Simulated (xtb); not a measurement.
**BGeAsH6O+ (SMILES [GeH3][O]B[AsH2+]): GFN1-xTB**

Aim: the vertical ionisation energy of BGeAsH6O+ at GFN1-xTB, from 2 runs. 

The results are computed with xtb 6.7.1.

3 further runs of the same task are left out: 3 set aside as unsound or not needed.

## 1. The structure to begin with

The species is BGeAsH6O+ (10 atoms), meant as a doublet with charge +1. SMILES: `[GeH3][O]B[AsH2+]`. The shape comes from GFN2-xTB, which is rough for such elements, and wasn't checked as a minimum. This is one conformer, not always the lowest.

Bond lengths: Ge1–O2 1.872 Å, O2–B3 1.245 Å, B3–As4 2.261 Å, Ge1–H5 1.495 Å, Ge1–H6 1.495 Å, Ge1–H7 1.502 Å, B3–H8 1.163 Å, As4–H9 1.501 Å, As4–H10 1.506 Å. Some angles: Ge1–O2–B3 174.5°, O2–B3–As4 112.5°, O2–Ge1–H5 99.2°, O2–Ge1–H6 99.6°, O2–Ge1–H7 99.3°, O2–B3–H8 136.8°, As4–B3–H8 110.7°, B3–As4–H9 93.3°, B3–As4–H10 96.4°, H5–Ge1–H6 118.7°.

## 2. Energy and gradient at GFN1-xTB

Contents of .CHRG:

```
1
```

Contents of .UHF:

```
1
```

Contents of coord:

```
$coord angs
    -1.2180200     0.9688900    -1.1679100  Ge
    -0.5928900    -0.4168000    -0.0756800  O
    -0.0935800    -1.2622200     0.6890000  B
     2.1087400    -0.9027700     1.0559800  As
    -1.0759000     0.3060700    -2.4998500  H
    -2.5875500     1.1407400    -0.5925600  H
    -0.2067400     2.0239400    -0.8225400  H
    -0.4668300    -2.1791300     1.2988700  H
     1.8533200     0.1469000     2.0974100  H
     2.2794500     0.1743800     0.0172800  H
$end
```

Command:

```console
$ xtb coord --gfn 1 --grad | tee out.txt
```

The program printed:

```text
* xtb version 6.7.1
[...]
          :  # basis functions                  40          :
[...]
          :  # electrons                        23          :
[...]
          :  Hamiltonian                  GFN1-xTB          :
[...]
          :  net charge                          1          :
          :  unpaired electrons                  1          :
[...]
   *** convergence criteria satisfied after 13 iterations ***
[...]
         ::                     SUMMARY                     ::
         :::::::::::::::::::::::::::::::::::::::::::::::::::::
         :: total energy             -12.911449588484 Eh    ::
         :: gradient norm              0.032379788745 Eh/a0 ::
         :: HOMO-LUMO gap              3.879310446609 eV    ::
         ::.................................................::
         :: SCC energy               -13.006520779217 Eh    ::
         :: -> electrostatic           0.145959807636 Eh    ::
         :: repulsion energy           0.098325087078 Eh    ::
         :: dispersion energy         -0.003253896345 Eh    ::
         :: halogen bond corr.         0.000000000000 Eh    ::
         :: add. restraining           0.000000000000 Eh    ::
         :: total charge               1.000000000000 e     ::
         :::::::::::::::::::::::::::::::::::::::::::::::::::::
[...]
        12        1.0000           -0.5895020             -16.0412 (HOMO)
        13                         -0.4469400             -12.1619 (LUMO)
[...]
     #   Z sym  total        # sym  WBO       # sym  WBO       # sym  WBO
 ---------------------------------------------------------------------------
     1  32      3.475 --     5      0.887     7      0.884     6      0.877
                             2      0.676
     2   8      2.429 --     3      1.612     1      0.676
     3   5      3.128 --     2      1.612     8      0.880     4      0.528
     4  33      2.646 --     9      0.970    10      0.963     3      0.528
     5   1      0.997 --     1      0.887
     6   1      0.988 --     1      0.877
     7   1      0.998 --     1      0.884
     8   1      0.994 --     3      0.880
     9   1      0.992 --     4      0.970
    10   1      0.995 --     4      0.963
 ---------------------------------------------------------------------------
[...]
          | TOTAL ENERGY              -12.911449588484 Eh   |
          | GRADIENT NORM               0.032379788745 Eh/α |
          | HOMO-LUMO GAP               3.879310446609 eV   |
           -------------------------------------------------
[...]
```

Standard error:

```text
normal termination of xtb
```

Run time: 0.021 s. Hardware: 1 thread of Arm Neoverse V2, shared host.

## 3. Singlet [BGeAsH6O]2+

Contents of .CHRG:

```
2
```

Contents of .UHF:

```
0
```

coord is that of step 2.

Command:

```console
$ xtb coord --gfn 1 --json --grad | tee xtb.out
```

The program printed:

```text
* xtb version 6.7.1
[...]
          :  # basis functions                  40          :
[...]
          :  # electrons                        22          :
[...]
          :  Hamiltonian                  GFN1-xTB          :
[...]
          :  net charge                          2          :
          :  unpaired electrons                  0          :
[...]
   *** convergence criteria satisfied after 21 iterations ***
[...]
         ::                     SUMMARY                     ::
         :::::::::::::::::::::::::::::::::::::::::::::::::::::
         :: total energy             -12.207588975588 Eh    ::
         :: gradient norm              0.048281204091 Eh/a0 ::
         :: HOMO-LUMO gap              0.248423306507 eV    ::
         ::.................................................::
         :: SCC energy               -12.302660166322 Eh    ::
         :: -> electrostatic           0.425873163871 Eh    ::
         :: repulsion energy           0.098325087078 Eh    ::
         :: dispersion energy         -0.003253896345 Eh    ::
         :: halogen bond corr.         0.000000000000 Eh    ::
         :: add. restraining           0.000000000000 Eh    ::
         :: total charge               2.000000000000 e     ::
         :::::::::::::::::::::::::::::::::::::::::::::::::::::
[...]
        11        1.9838           -0.8189825             -22.2856 (HOMO)
        12        0.0162           -0.8098531             -22.0372 (LUMO)
[...]
     #   Z sym  total        # sym  WBO       # sym  WBO       # sym  WBO
 ---------------------------------------------------------------------------
     1  32      3.220 --     5      0.848     7      0.733     6      0.707
                             2      0.620     4      0.145
     2   8      2.493 --     3      1.707     1      0.620
     3   5      3.034 --     2      1.707     8      0.789     4      0.336
     4  33      2.627 --    10      0.944     9      0.941     3      0.336
                             1      0.145     7      0.105
     5   1      0.975 --     1      0.848
     6   1      0.864 --     1      0.707
     7   1      0.980 --     1      0.733     4      0.105
     8   1      0.964 --     3      0.789
     9   1      0.959 --     4      0.941
    10   1      0.968 --     4      0.944
 ---------------------------------------------------------------------------
[...]
          | TOTAL ENERGY              -12.207588975588 Eh   |
          | GRADIENT NORM               0.048281204091 Eh/α |
          | HOMO-LUMO GAP               0.248423306507 eV   |
           -------------------------------------------------
[...]
```

Standard error:

```text
normal termination of xtb
```

It took 0.025 s on 1 thread of Arm Neoverse V2, shared host.

## 4. What came out

Level: GFN1-xTB.

| quantity | value |
| --- | --- |
| doublet BGeAsH6O+: total energy | -12.91145 Eh |
| doublet BGeAsH6O+: HOMO energy (partly filled) | -16.04 eV |
| doublet BGeAsH6O+: LUMO energy | -12.16 eV |
| doublet BGeAsH6O+: dispersion energy | -8.54 kJ/mol |
| doublet BGeAsH6O+: largest force on an atom | 1.131 eV/Å |
| singlet [BGeAsH6O]2+: total energy | -12.20759 Eh |
| singlet [BGeAsH6O]2+: HOMO energy | -22.29 eV |
| singlet [BGeAsH6O]2+: LUMO energy | -22.04 eV |
| singlet [BGeAsH6O]2+: HOMO–LUMO gap | 0.25 eV |
| singlet [BGeAsH6O]2+: dispersion energy | -8.54 kJ/mol |
| singlet [BGeAsH6O]2+: largest force on an atom | 1.494 eV/Å |
| vertical ionisation energy (to the singlet dication) | 19.153 eV |

What this shows: Removing an electron at fixed nuclei costs 19.15 eV (442 kcal/mol). The largest force (doublet BGeAsH6O+) is 1.13 eV/Å: the shape isn't a stationary point for this species at this level. Only the singlet of the ionised species was computed; a triplet could lie lower. No empirical shift is applied, and without it xTB methods put this difference several eV too high. Mulliken charges (doublet BGeAsH6O+) run from -0.42 on O2 to +0.51 on B3.
